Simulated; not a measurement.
# SnGeO2: properties of a relaxed candidate, part 2 of 3

This session takes a relaxed cell of SnGeO2 and sets out to see whether it has a gap, which orbitals make up the states near it and how charge is shared, tighten the relaxation, test it by its phonons and get the carriers' masses.

DFT PBE, scalar-relativistic, plane waves, PAW. Earlier steps stand in the parts before.

### 6 Changed: n_extra_bands 16

The input, input.yaml:

```yaml
crystal:
  lattice:
    - [3.7482966541, 0.0, 0.0]
    - [0.0, 3.7482966541, 0.0]
    - [0.0, 0.0, 4.8073268034]
  atoms:
    - { symbol: Sn, position: [0.5, 0.5, 0.240536392] }
    - { symbol: Ge, position: [0.0, 0.0, 0.7829188276] }
    - { symbol: O, position: [0.0, 0.5, 0.9882723902] }
    - { symbol: O, position: [0.5, 0.0, 0.9882723902] }
basis:
  ecutwfc: 420
kpoints:
  mp_grid: { grid: [8, 8, 6] }
hamiltonian:
  xc: pbe
scf:
  occupations: { method: fixed }
  n_extra_bands: 16
output:
  forces: true
  eigenvalues: true
  stress: true
relax:
  adjacent_minimum: "off"
  f_tol: 0.001
  max_steps: 60
  cell: { stress_tol: 0.01 }
```

Run with:

```console
$ dft run input.yaml --threads 1 --pin off --max-ram 2560MiB --backend cpu --events-out ev --progress --plain --runs-dir out
```

What it wrote:

```text
Warning: RAYON_NUM_THREADS=1 ignored (pool sized by the plan → 1); use --threads N
scf.n_extra_bands = 16 over 20 filled bands (N_el = 40.0): the run solves 36 bands
Engine: dft, x86_64-unknown-linux-gnu
Pseudopotentials: kind: paw
Pseudopotential: Sn, paw, valence charge 14, recommended cutoff 420 eV (normal), Sn.paw
Pseudopotential: Ge, paw, valence charge 14, recommended cutoff 420 eV (normal), Ge.paw
Pseudopotential: O, paw, valence charge 6, recommended cutoff 420 eV (normal), O.paw
Functional definition: PBE
  parameter kappa = 0.804
  parameter beta = 0.06672455060314922
  exchange = pbe_x(kappa = kappa, mu = beta*pi^2/3)
  correlation = pbe_c(beta = beta)
Crystal: 4 atoms, lattice volume = 67.542 Å³
Basis set: ecut = 420 eV, 1297 PW (Γ), exchange–correlation on 54×54×72 points (8 copies of the dense FFT grid, shifted against one another)
Bands: 36, of which v1, the nominal top of the filled ones, is band 20 counted from 1 (19 counted from 0)
Symmetry: 8 space group operations
Space group: P4mm (ITA 99), of the structure as read, at distance tolerance 4.1e-5 Å
k-points: 60 of 384 (time reversal used)
Non-local potential: Sn, projectors of the file, l = 0: 2, l = 1: 2, l = 2: 2, l = 3: 2
Non-local potential: Ge, projectors of the file, l = 0: 2, l = 1: 2, l = 2: 3, l = 3: 1
Non-local potential: O, projectors of the file, l = 0: 2, l = 1: 2, l = 2: 1
PAW form: soft (Blöchl's): semilocal exchange-correlation on the pseudo side does not see the compensation charge
PAW one-centre angular grid: Sn, 590 points (default); XC on 64 Gauss nodes
PAW one-centre angular grid: Ge, 590 points (default); XC on 64 Gauss nodes
PAW one-centre angular grid: O, 110 points (default); XC on 64 Gauss nodes
Initial density: superposition of atomic densities (neutral atoms: chi_scale 0, normalization atom), corrected by the library's trained network
Initial wavefunctions: pseudopotential atomic-orbital guess
Functional: x = pbe(κ = 0.804, μ = 0.2195149727645171), c = pbe(β = 0.06672455060314922)
SCF iter   1: F=—  HF=-11453.695216 eV  |F-HF|=—  |Δ(HF+E_count)|=         —  Δρ=2.22e-3  dr2=2.32e-3  ethr=1.77e-3  ⟨swp⟩=5.0  Hψ=7836  notcnv=0  defer=821
preconditioner: auto → Resta (q_TF=auto, 2.500 Å⁻¹)  ε∞=2.2  [insulator: Δε(μ)=0.991 eV  Ē_g=25.599 eV  n_scr=18 (ndim 8)  ℏωp=28.6 eV  f_vac=0.029  ε∞_Penn≈2.2]
SCF iter   2: F=—  HF=-11453.694573 eV  |F-HF|=—  |Δ(HF+E_count)|=   6.44e-4  Δρ=1.27e-3  dr2=8.45e-4  ethr=5.79e-6  ⟨swp⟩=2.0  Hψ=3964  notcnv=0  defer=836
SCF iter   3: F=—  HF=-11453.694734 eV  |F-HF|=—  |Δ(HF+E_count)|=   1.61e-4  Δρ=6.92e-4  dr2=2.34e-4  ethr=2.11e-6  ⟨swp⟩=2.0  Hψ=2935  notcnv=0  defer=838
SCF iter   4: F=—  HF=-11453.694806 eV  |F-HF|=—  |Δ(HF+E_count)|=   7.19e-5  Δρ=1.71e-4  dr2=1.06e-5  ethr=5.86e-7  ⟨swp⟩=2.0  Hψ=2215  notcnv=0  defer=838
SCF iter   5: F=—  HF=-11453.694813 eV  |F-HF|=—  |Δ(HF+E_count)|=   7.61e-6  Δρ=8.43e-5  dr2=3.85e-6  ethr=2.65e-8  ⟨swp⟩=2.0  Hψ=2785  notcnv=0  defer=547
SCF iter   6: F=—  HF=-11453.694815 eV  |F-HF|=—  |Δ(HF+E_count)|=   1.25e-6  Δρ=2.37e-5  dr2=3.18e-7  ethr=9.62e-9  ⟨swp⟩=2.0  Hψ=2810  notcnv=0  defer=548
SCF iter   7: F=-11453.694814 eV  HF=-11453.694815 eV  |F-HF|=2.65e-9  |Δ(HF+E_count)|=   5.65e-8  Δρ=8.06e-6  dr2=3.48e-8  ethr=2.50e-10  ⟨swp⟩=12.3  Hψ=13834  notcnv=0
SCF 1 converged in 7 iterations: F = -11453.694814 eV  dr2 = 3.48e-8
relax step   1: F+E_penalty+E_count = -11453.69481450 eV  Δ(F+E_penalty+E_count) = +0.000e0 eV  max|allowed force component| = 3.943e-3 eV/Å  Δτ_max = 0.0000 Å  P = +0.017 GPa  Ω = 67.542 Å³  (7 SCF iters, dr2 threshold 1.00e-7 eV, accepted)
Crystal: 4 atoms, lattice volume = 67.632 Å³
Initial density: handed on by an earlier stage of this run
Initial wavefunctions: those handed on with the density
iter 1 solved again at ethr=2.84e-8 eV; its pass at ethr=3.10e-3 eV (dr2=1.14e-5 eV) is discarded
SCF iter   1: F=—  HF=-11453.694578 eV  |F-HF|=—  |Δ(HF+E_count)|=         —  Δρ=1.48e-4  dr2=1.28e-5  ethr=2.84e-8  ⟨swp⟩=3.0  Hψ=8291  notcnv=0  defer=709
preconditioner: auto → Resta (q_TF=auto, 2.500 Å⁻¹)  ε∞=2.2  [insulator: Δε(μ)=1.007 eV  Ē_g=25.582 eV  n_scr=18 (ndim 8)  ℏωp=28.6 eV  f_vac=0.028  ε∞_Penn≈2.2]
SCF iter   2: F=—  HF=-11453.694593 eV  |F-HF|=—  |Δ(HF+E_count)|=   1.55e-5  Δρ=7.11e-5  dr2=2.14e-6  ethr=2.84e-8  ⟨swp⟩=2.0  Hψ=2361  notcnv=0  defer=549
SCF iter   3: F=—  HF=-11453.694591 eV  |F-HF|=—  |Δ(HF+E_count)|=   2.29e-6  Δρ=4.06e-5  dr2=8.04e-7  ethr=5.35e-9  ⟨swp⟩=2.0  Hψ=2025  notcnv=0  defer=547
SCF iter   4: F=—  HF=-11453.694591 eV  |F-HF|=—  |Δ(HF+E_count)|=   2.97e-9  Δρ=8.67e-6  dr2=4.40e-8  ethr=2.01e-9  ⟨swp⟩=2.2  Hψ=2011  notcnv=0  defer=547
SCF iter   5: F=-11453.694591 eV  HF=-11453.694591 eV  |F-HF|=5.35e-10  |Δ(HF+E_count)|=   1.85e-8  Δρ=1.76e-6  dr2=1.84e-9  ethr=1.70e-11  ⟨swp⟩=9.1  Hψ=11614  notcnv=0
SCF 2 converged in 5 iterations: F = -11453.694591 eV  dr2 = 1.84e-9
relax step   2: F+E_penalty+E_count = -11453.69459117 eV  Δ(F+E_penalty+E_count) = +2.233e-4 eV  max|allowed force component| = 6.210e-3 eV/Å  Δτ_max = 0.0017 Å  P = +0.011 GPa  Ω = 67.632 Å³  energy of the carried Pulay correction = -2.434e-4 eV  (5 SCF iters, dr2 threshold 6.81e-9 eV, accepted)
Crystal: 4 atoms, lattice volume = 67.647 Å³
iter 1 solved again at ethr=1.91e-9 eV; its pass at ethr=3.10e-3 eV (dr2=7.62e-7 eV) is discarded
SCF iter   1: F=—  HF=-11453.694535 eV  |F-HF|=—  |Δ(HF+E_count)|=         —  Δρ=5.71e-5  dr2=1.02e-6  ethr=1.91e-9  ⟨swp⟩=3.1  Hψ=8404  notcnv=0  defer=547
preconditioner: auto → Resta (q_TF=auto, 2.500 Å⁻¹)  ε∞=2.2  [insulator: Δε(μ)=1.003 eV  Ē_g=25.578 eV  n_scr=18 (ndim 8)  ℏωp=28.6 eV  f_vac=0.028  ε∞_Penn≈2.2]
SCF iter   2: F=—  HF=-11453.694550 eV  |F-HF|=—  |Δ(HF+E_count)|=   1.58e-5  Δρ=2.91e-5  dr2=2.66e-7  ethr=1.91e-9  ⟨swp⟩=2.1  Hψ=2792  notcnv=0  defer=547
SCF iter   3: F=—  HF=-11453.694551 eV  |F-HF|=—  |Δ(HF+E_count)|=   6.29e-8  Δρ=1.08e-5  dr2=7.01e-8  ethr=6.65e-10  ⟨swp⟩=2.0  Hψ=2733  notcnv=0  defer=547
SCF iter   4: F=—  HF=-11453.694551 eV  |F-HF|=—  |Δ(HF+E_count)|=   1.25e-8  Δρ=3.27e-6  dr2=6.38e-9  ethr=1.75e-10  ⟨swp⟩=2.0  Hψ=2802  notcnv=0  defer=547
SCF iter   5: F=-11453.694551 eV  HF=-11453.694551 eV  |F-HF|=1.31e-10  |Δ(HF+E_count)|=   1.83e-9  Δρ=1.16e-6  dr2=6.21e-10  ethr=6.03e-12  ⟨swp⟩=7.8  Hψ=10729  notcnv=0
SCF 3 converged in 5 iterations: F = -11453.694551 eV  dr2 = 6.21e-10
relax step   3: F+E_penalty+E_count = -11453.69455053 eV  Δ(F+E_penalty+E_count) = +4.064e-5 eV  max|allowed force component| = 4.874e-3 eV/Å  Δτ_max = 0.0004 Å  P = -0.005 GPa  Ω = 67.647 Å³  energy of the carried Pulay correction = -2.847e-4 eV  (5 SCF iters, dr2 threshold 2.41e-9 eV, accepted)
Crystal: 4 atoms, lattice volume = 67.651 Å³
iter 1 solved again at ethr=9.79e-10 eV; its pass at ethr=3.10e-3 eV (dr2=3.91e-7 eV) is discarded
SCF iter   1: F=—  HF=-11453.694525 eV  |F-HF|=—  |Δ(HF+E_count)|=         —  Δρ=3.74e-5  dr2=4.18e-7  ethr=9.79e-10  ⟨swp⟩=2.0  Hψ=7920  notcnv=0  defer=532
preconditioner: auto → Resta (q_TF=auto, 2.500 Å⁻¹)  ε∞=2.2  [insulator: Δε(μ)=1.006 eV  Ē_g=25.579 eV  n_scr=18 (ndim 8)  ℏωp=28.6 eV  f_vac=0.028  ε∞_Penn≈2.2]
SCF iter   2: F=—  HF=-11453.694540 eV  |F-HF|=—  |Δ(HF+E_count)|=   1.59e-5  Δρ=1.72e-5  dr2=7.56e-8  ethr=9.79e-10  ⟨swp⟩=2.6  Hψ=2859  notcnv=0  defer=532
SCF iter   3: F=—  HF=-11453.694540 eV  |F-HF|=—  |Δ(HF+E_count)|=   2.06e-9  Δρ=6.72e-6  dr2=2.19e-8  ethr=1.89e-10  ⟨swp⟩=2.2  Hψ=2628  notcnv=0  defer=532
SCF iter   4: F=—  HF=-11453.694540 eV  |F-HF|=—  |Δ(HF+E_count)|=   2.50e-9  Δρ=1.88e-6  dr2=2.27e-9  ethr=5.47e-11  ⟨swp⟩=2.1  Hψ=2213  notcnv=0  defer=532
SCF iter   5: F=-11453.694540 eV  HF=-11453.694540 eV  |F-HF|=2.55e-11  |Δ(HF+E_count)|=  2.11e-10  Δρ=5.44e-7  dr2=1.64e-10  ethr=3.71e-12  ⟨swp⟩=7.3  Hψ=10268  notcnv=0
SCF 4 converged in 5 iterations: F = -11453.694540 eV  dr2 = 1.64e-10
relax step   4: F+E_penalty+E_count = -11453.69454047 eV  Δ(F+E_penalty+E_count) = +1.006e-5 eV  max|allowed force component| = 3.669e-4 eV/Å  Δτ_max = 0.0003 Å  P = +0.001 GPa  Ω = 67.651 Å³  energy of the carried Pulay correction = -2.968e-4 eV  (5 SCF iters, dr2 threshold 1.48e-9 eV, accepted)
Initial wavefunctions: pseudopotential atomic-orbital guess (no wavefunctions were taken with the density)
iter 1 solved again at ethr=2.08e-7 eV; its pass at ethr=3.10e-3 eV (dr2=8.30e-5 eV) is discarded
SCF iter   1: F=—  HF=-11453.694814 eV  |F-HF|=—  |Δ(HF+E_count)|=         —  Δρ=1.41e-5  dr2=1.89e-8  ethr=2.08e-7  ⟨swp⟩=2.1  Hψ=11723  notcnv=0  defer=838
eigensolver tolerance schedule: the retry pair's looser diagonalisation over-reported the residual by 4402.63 of it (diagonalisation noise at 0.42 of the residual, at the tolerance the schedule requests for it); recorded, not acted on — ethr = c·dr2/N_el stays at c = 1.0e-1
preconditioner: auto → Resta (q_TF=auto, 2.500 Å⁻¹)  ε∞=2.2  [insulator: Δε(μ)=1.006 eV  Ē_g=25.604 eV  n_scr=18 (ndim 8)  ℏωp=28.6 eV  f_vac=0.028  ε∞_Penn≈2.2]
SCF iter   2: F=—  HF=-11453.694833 eV  |F-HF|=—  |Δ(HF+E_count)|=   1.91e-5  Δρ=7.07e-6  dr2=6.09e-9  ethr=4.71e-11  ⟨swp⟩=3.0  Hψ=3184  notcnv=0  defer=606
SCF iter   3: F=—  HF=-11453.694833 eV  |F-HF|=—  |Δ(HF+E_count)|=   1.29e-8  Δρ=3.11e-6  dr2=1.04e-9  ethr=1.52e-11  ⟨swp⟩=2.3  Hψ=2336  notcnv=0  defer=606
SCF iter   4: F=—  HF=-11453.694833 eV  |F-HF|=—  |Δ(HF+E_count)|=   3.14e-9  Δρ=5.04e-7  dr2=1.31e-10  ethr=2.60e-12  ⟨swp⟩=2.0  Hψ=2213  notcnv=0  defer=606
SCF iter   5: F=—  HF=-11453.694833 eV  |F-HF|=—  |Δ(HF+E_count)|=  1.64e-11  Δρ=1.31e-7  dr2=4.29e-12  ethr=1.00e-12  ⟨swp⟩=1.0  Hψ=1615  notcnv=0  defer=606
SCF iter   6: F=-11453.694833 eV  HF=-11453.694833 eV  |F-HF|=5.46e-12  |Δ(HF+E_count)|=  5.46e-12  Δρ=3.62e-8  dr2=3.62e-13  ethr=1.00e-12  ⟨swp⟩=13.1  Hψ=14599  notcnv=0
SCF 5 converged in 6 iterations: F = -11453.694833 eV  dr2 = 3.62e-13
relax step   5: F+E_penalty+E_count = -11453.69483269 eV  Δ(F+E_penalty+E_count) = -2.922e-4 eV  max|allowed force component| = 4.416e-4 eV/Å  Δτ_max = 0.0000 Å  P = +0.007 GPa  Ω = 67.651 Å³  stress off target by 9.08e-3 GPa  SCF on the basis re-selected at this cell (its energy is not comparable with the rows above)  (6 SCF iters)
basis re-selected at this cell: Δ(F+E_penalty+E_count) = -2.922e-4 eV, ΔP = +0.007 GPa vs the last step (what re-selecting the basis moved, of the pressure what is left beyond the Pulay correction that the steps carried, after the strain that the cell walked since its last selection, with what the two solves' SCF thresholds leave and, on support functions, any second-order correction that the steps lacked; it is no measure of the basis error at this ecutwfc). This SCF's stress stands 9.08e-3 GPa from its target on what of the cell is left free (relax.cell.stress_tol is 1.00e-2 GPa) and its largest allowed force component is 4.42e-4 eV/Å (relax.f_tol is 1.00e-3 eV/Å): within both
SCF converged after 6 iterations
Free energy (F): -11453.694833 eV
Harris-Foulkes:  -11453.694833 eV  (|F-HF|=5.46e-12)
Internal energy: -11453.694833 eV  (E = F + TS)
E sigma→0 (E₀):  -11453.694833 eV
Fermi energy:    8.229971 eV
--- Per-component energies (eV) ---
  E_band       = -269.157648
  E_kinetic    = 645.521476
  E_local      = -4280.636728  (includes V_loc(G=0)·N_el)
  E_nonlocal   = 479.273555
  E_hartree    = 1983.186958
  E_xc         = -604.921157
  E_vxc        = -347.670983  (∫ρ·V_xc dr)
  E_paw        = -6468.334389  (= ΣΔE_a)
  E_vpaw       = -732.023892  (= ΣTr[D̂ρ^β])
  E_aug_tail   = 0.004995  (compensation charges beyond the density's cutoff)
  E_ewald      = -3207.789544
  E_smearing   = -0.000000  (= −TS)
  E_closure    = 0.000000  (closes the sum)
  Σ components = -11453.694833   (vs F -11453.694833, Δ=0.00e0)
--- Forces (eV/Å), atoms counted from 1 ---
  atom   1  Sn    -0.00000000     0.00000000    -0.00044168
  atom   2  Ge     0.00000000     0.00000000    -0.00031864
  atom   3  O      0.00000000     0.00000000     0.00038001
  atom   4  O     -0.00000000     0.00000000     0.00038001
  max |Σ_I F_I| component: 2.92e-7 eV/Å
--- Stress (GPa, compression-positive) ---
        0.009080       0.000000       0.000000
        0.000000       0.009080       0.000000
        0.000000       0.000000       0.003823
  P = ⅓ Tr σ = 0.0073 GPa (0.073 kbar)
--- Band table (eV; the first three rows and the last of 60) ---
  k-point 0: bands = ["-16.2907", "-16.2212", "-16.2070", "-16.2070", "-16.1918", "-13.0213", "-12.7428", "-12.7227", "-12.7227", "-12.6980", "-11.5683", "-8.9365", "0.6743", "2.1882", "2.2718", "2.2718", "5.3229", "5.6568", "5.6568", "8.0290", "10.7021", "12.7939", "13.7324", "13.7324", "14.1778", "14.1778", "16.0988", "16.7208", "19.2948", "21.2284", "24.1169", "24.1169", "24.5842", "24.9593", "25.0416", "25.0416"]
  k-point 1: bands = ["-16.2906", "-16.2212", "-16.2070", "-16.2070", "-16.1917", "-13.0210", "-12.7428", "-12.7231", "-12.7231", "-12.6978", "-11.5608", "-8.9369", "0.1964", "2.2918", "2.2918", "2.9122", "5.3054", "5.6534", "5.6534", "7.8956", "10.3480", "12.8562", "12.8770", "12.8770", "15.1707", "15.1707", "16.0104", "16.9452", "20.2559", "21.2982", "23.7673", "24.0128", "24.0128", "24.3076", "25.0142", "25.0142"]
  k-point 2: bands = ["-16.2905", "-16.2212", "-16.2070", "-16.2070", "-16.1915", "-13.0205", "-12.7428", "-12.7239", "-12.7239", "-12.6975", "-11.5455", "-8.9376", "-0.3568", "2.3324", "2.3324", "4.1372", "5.2705", "5.6469", "5.6469", "7.3486", "9.9333", "12.1719", "12.1719", "12.6374", "16.1705", "16.1705", "16.4258", "17.4767", "21.4588", "21.7499", "22.4374", "23.0994", "23.9341", "23.9341", "24.8589", "24.8589"]
  k-point 59: bands = ["-16.2337", "-16.2337", "-16.2295", "-16.2293", "-16.1796", "-12.9377", "-12.9377", "-12.7837", "-12.7391", "-12.6531", "-9.8748", "-9.8748", "-1.2500", "-0.0549", "3.2663", "3.2663", "5.7892", "6.1708", "6.2627", "6.5072", "11.5348", "11.5348", "12.6904", "12.6904", "14.0036", "14.9842", "17.9736", "19.1657", "21.3219", "21.9384", "21.9384", "23.3666", "23.3666", "23.7087", "27.3589", "27.3589"]
--- Relaxed structure (4 steps of the walk, 4 accepted, 1 SCFs on fresh bases) ---
  F+E_penalty+E_count = -11453.69483269 eV   max|allowed force component| = 4.416e-4 eV/Å   (the final SCF, on the basis selected at the relaxed cell)
  cell:  # Å, volume = 67.6514 Å³
    - [3.7480265500537584, 0.0, 1.701721509183665e-32]
    - [0.0, 3.7480265500537584, 0.0]
    - [2.1825197357505314e-32, 0.0, 4.8158365894823305]
  atoms:
    - { symbol: Sn, position: [0.5, 0.5, 0.24011867689348676] }
    - { symbol: Ge, position: [-2.1451763987307377e-33, 0.0, 0.7831692315026288] }
    - { symbol: O, position: [-5.279446107055886e-33, 0.5, 0.9883560458019421] }
    - { symbol: O, position: [0.5, 0.0, 0.9883560458019421] }
```

Run time: 32 s. Hardware: 1 thread of Intel Xeon 6975P-C (Granite Rapids), shared host; peak memory 0.52 GiB.

| run | ending | energy change | pressure (GPa) | gap (eV) | force (eV/Å) | cycles | time |
| --- | --- | --- | --- | --- | --- | --- | --- |
| step 5 | converged | 0 | 0.0 | 1.01 | 0.00 | 29 | 25 s |
| variant | converged | 0.0 meV/atom | 0.0 | 1.01 | 0.00 | 28 | 32 s |

The changed band count doesn't alter the result here (within 0.5 meV/atom). Cost: 28 SCF cycles against 29.

### 7 Phonon dispersion

The input, input.yaml:

```yaml
crystal:
  lattice:
    - [3.7480268497, 0.0, 0.0]
    - [0.0, 3.7480268497, 0.0]
    - [0.0, 0.0, 4.815843944]
  atoms:
    - { symbol: Sn, position: [0.5, 0.5, 0.2401181166] }
    - { symbol: Ge, position: [0.0, 0.0, 0.7831695149] }
    - { symbol: O, position: [0.0, 0.5, 0.9883561842] }
    - { symbol: O, position: [0.5, 0.0, 0.9883561842] }
basis:
  ecutwfc: 420
kpoints:
  mp_grid: { grid: [8, 8, 6] }
hamiltonian:
  xc: pbe
scf:
  occupations: { method: fixed }
output:
  eigenvalues: true
phonons:
  method: dfpt
  dielectric: true
  rigid_motions: translations
  eigenvectors: true
  qmesh: [2, 2, 2]
  temperatures: { t_max: 1000, t_step: 100 }
  qpath:
    path:
      - [[0.0, 0.0, 0.0], [0.0, 0.5, 0.0], [0.5, 0.5, 0.0], [0.0, 0.0, 0.0], [0.0, 0.0, 0.5], [0.0, 0.5, 0.5], [0.5, 0.5, 0.5], [0.0, 0.0, 0.5]]
      - [[0.0, 0.5, 0.0], [0.0, 0.5, 0.5]]
      - [[0.5, 0.5, 0.0], [0.5, 0.5, 0.5]]
    npoints: 8
```

Run with:

```console
$ dft run input.yaml --threads 1 --pin off --max-ram 2560MiB --backend cpu --events-out ev --progress --plain --runs-dir out
```

What it wrote:

```text
Warning: phonons: the dynamical matrix that this run interpolates holds no multipole term above the dipole-dipole one, and a site of this crystal is no centre of inversion, so its interpolated transverse optical and acoustic branches and sound speeds can stay off near Gamma, and the density of states and the thermodynamics with them. What a run solves at a wave vector of phonons.qpoints, Gamma apart, where the deck admits one, is free of this, and under fd what a larger phonons.supercell samples
Warning: RAYON_NUM_THREADS=1 ignored (pool sized by the plan → 1); use --threads N
[... 10 set-up lines as earlier in the session ...]
Crystal: 4 atoms, lattice volume = 67.652 Å³
Basis set: ecut = 420 eV, 1297 PW (Γ), exchange–correlation on 54×54×72 points (8 copies of the dense FFT grid, shifted against one another)
Bands: 24, of which v1, the nominal top of the filled ones, is band 20 counted from 1 (19 counted from 0)
[... 1 set-up line as earlier in the session ...]
k-points: 196 of 384 (irreducible under 1 space group operation, time reversal used)
[... 10 set-up lines as earlier in the session ...]
SCF iter   1: F=—  HF=-11453.695448 eV  |F-HF|=—  |Δ(HF+E_count)|=         —  Δρ=2.19e-3  dr2=2.22e-3  ethr=1.77e-3  ⟨swp⟩=5.0  Hψ=18222  notcnv=0  defer=378
preconditioner: auto → Resta (q_TF=auto, 2.500 Å⁻¹)  ε∞=3.3  [insulator: Δε(μ)=1.000 eV  Ē_g=18.974 eV  n_scr=18 (ndim 8)  ℏωp=28.6 eV  f_vac=0.029  ε∞_Penn≈3.3]
SCF iter   2: F=—  HF=-11453.694612 eV  |F-HF|=—  |Δ(HF+E_count)|=   8.37e-4  Δρ=1.26e-3  dr2=8.71e-4  ethr=5.55e-6  ⟨swp⟩=2.0  Hψ=10586  notcnv=0  defer=390
SCF iter   3: F=—  HF=-11453.694790 eV  |F-HF|=—  |Δ(HF+E_count)|=   1.78e-4  Δρ=6.29e-4  dr2=2.12e-4  ethr=2.18e-6  ⟨swp⟩=2.0  Hψ=9018  notcnv=0  defer=390
SCF iter   4: F=—  HF=-11453.694840 eV  |F-HF|=—  |Δ(HF+E_count)|=   5.09e-5  Δρ=1.86e-4  dr2=1.26e-5  ethr=5.31e-7  ⟨swp⟩=2.0  Hψ=6666  notcnv=0  defer=390
SCF iter   5: F=—  HF=-11453.694832 eV  |F-HF|=—  |Δ(HF+E_count)|=   8.92e-6  Δρ=9.19e-5  dr2=5.21e-6  ethr=3.15e-8  ⟨swp⟩=2.0  Hψ=8621  notcnv=0
SCF iter   6: F=—  HF=-11453.694832 eV  |F-HF|=—  |Δ(HF+E_count)|=   6.56e-7  Δρ=2.05e-5  dr2=2.28e-7  ethr=1.30e-8  ⟨swp⟩=2.0  Hψ=7641  notcnv=0
SCF iter   7: F=—  HF=-11453.694832 eV  |F-HF|=—  |Δ(HF+E_count)|=   1.80e-7  Δρ=7.68e-6  dr2=3.67e-8  ethr=5.69e-10  ⟨swp⟩=2.0  Hψ=8621  notcnv=0
SCF iter   8: F=—  HF=-11453.694832 eV  |F-HF|=—  |Δ(HF+E_count)|=   1.96e-8  Δρ=2.10e-6  dr2=2.47e-9  ethr=9.17e-11  ⟨swp⟩=2.0  Hψ=8621  notcnv=0
SCF iter   9: F=-11453.694832 eV  HF=-11453.694832 eV  |F-HF|=8.55e-11  |Δ(HF+E_count)|=   2.59e-9  Δρ=3.80e-7  dr2=9.08e-11  ethr=1.00e-12  ⟨swp⟩=6.6  Hψ=30385  notcnv=0
SCF 1 converged in 9 iterations: F = -11453.694832 eV  dr2 = 9.08e-11
DFPT response loops at Γ: preconditioner auto → Resta (q_TF=auto, 2.500 Å⁻¹)  ε∞=7.7 (no band partly filled); β = 1.00, the filter's whole step (`scf.mixing.beta` (0.50) is not read by the response loops at its default; to damp them type it under 1.00, their step now; it binds the ground state too); Broyden in place of MSR1
── the response to a field inside a basis, on 8×8×6 k-points: an SCF that follows is theirs, and a resumed run solves both again ──
Bands: 21, of which v1, the nominal top of the filled ones, is band 20 counted from 1 (19 counted from 0)
k-points: 30 of 384 (time reversal used)
[... 2 set-up lines as earlier in the session ...]
Eigensolver: Dense (30 Hₖ)
SCF iter   1: F=—  HF=-11453.692494 eV  |F-HF|=—  |Δ(HF+E_count)|=         —  Δρ=4.52e-4  dr2=2.32e-5  ethr=1.00e-1
preconditioner: auto → Resta (q_TF=auto, 2.500 Å⁻¹)  ε∞=3.7  [insulator: Δε(μ)=1.332 eV  Ē_g=17.463 eV  n_scr=18 (ndim 8)  ℏωp=28.6 eV  f_vac=0.028  ε∞_Penn≈3.7]
SCF iter   2: F=—  HF=-11453.692505 eV  |F-HF|=—  |Δ(HF+E_count)|=   1.16e-5  Δρ=2.14e-4  dr2=1.02e-5  ethr=5.79e-8
SCF iter   3: F=—  HF=-11453.692509 eV  |F-HF|=—  |Δ(HF+E_count)|=   4.11e-6  Δρ=1.03e-4  dr2=1.14e-6  ethr=2.55e-8
SCF iter   4: F=-11453.692510 eV  HF=-11453.692510 eV  |F-HF|=9.90e-10  |Δ(HF+E_count)|=   1.19e-6  Δρ=5.14e-6  dr2=7.51e-9  ethr=2.84e-9
SCF 1 converged in 4 iterations: F = -11453.692510 eV  dr2 = 7.51e-9
DFPT response loops at Γ: preconditioner auto → Resta (q_TF=auto, 2.500 Å⁻¹)  ε∞=6.7 (no band partly filled); β = 1.00, the filter's whole step (`scf.mixing.beta` (0.50) is not read by the response loops at its default; to damp them type it under 1.00, their step now; it binds the ground state too); Broyden in place of MSR1
WARN: field response: ε∞ stands inside a basis, on 8×8×6 points; the force constants stand on the 8×8×6 k-mesh, whose period is 12.80 times the interband length at k = (-0.5000, -0.5000, 0.0000), direct gap 2.234 eV, under 14: take them and everything formed from them as unconverged, and compare with a denser kpoints.mp_grid
NSCF: frozen V_eff on 60 k-points
NSCF: frozen V_eff on 200 k-points
DFPT response loops at q = (0, 0, -0.5) (fractional): preconditioner auto → Resta (q_TF=auto, 2.500 Å⁻¹)  ε∞=7.7 (no band partly filled); β = 1.00, the filter's whole step (`scf.mixing.beta` (0.50) is not read by the response loops at its default; to damp them type it under 1.00, their step now; it binds the ground state too); Broyden in place of MSR1
NSCF: frozen V_eff on 200 k-points
DFPT response loops at q = (0, -0.5, 0) (fractional): mixed as the last ones told, above
NSCF: frozen V_eff on 200 k-points
DFPT response loops at q = (0, -0.5, -0.5) (fractional): mixed as the last ones told, above
```

It took 6.2 min on 1 thread of Intel Xeon 6975P-C (Granite Rapids), shared host.

The run hit its time limit, so its numbers aren't used.

[end of part 2 of 3]
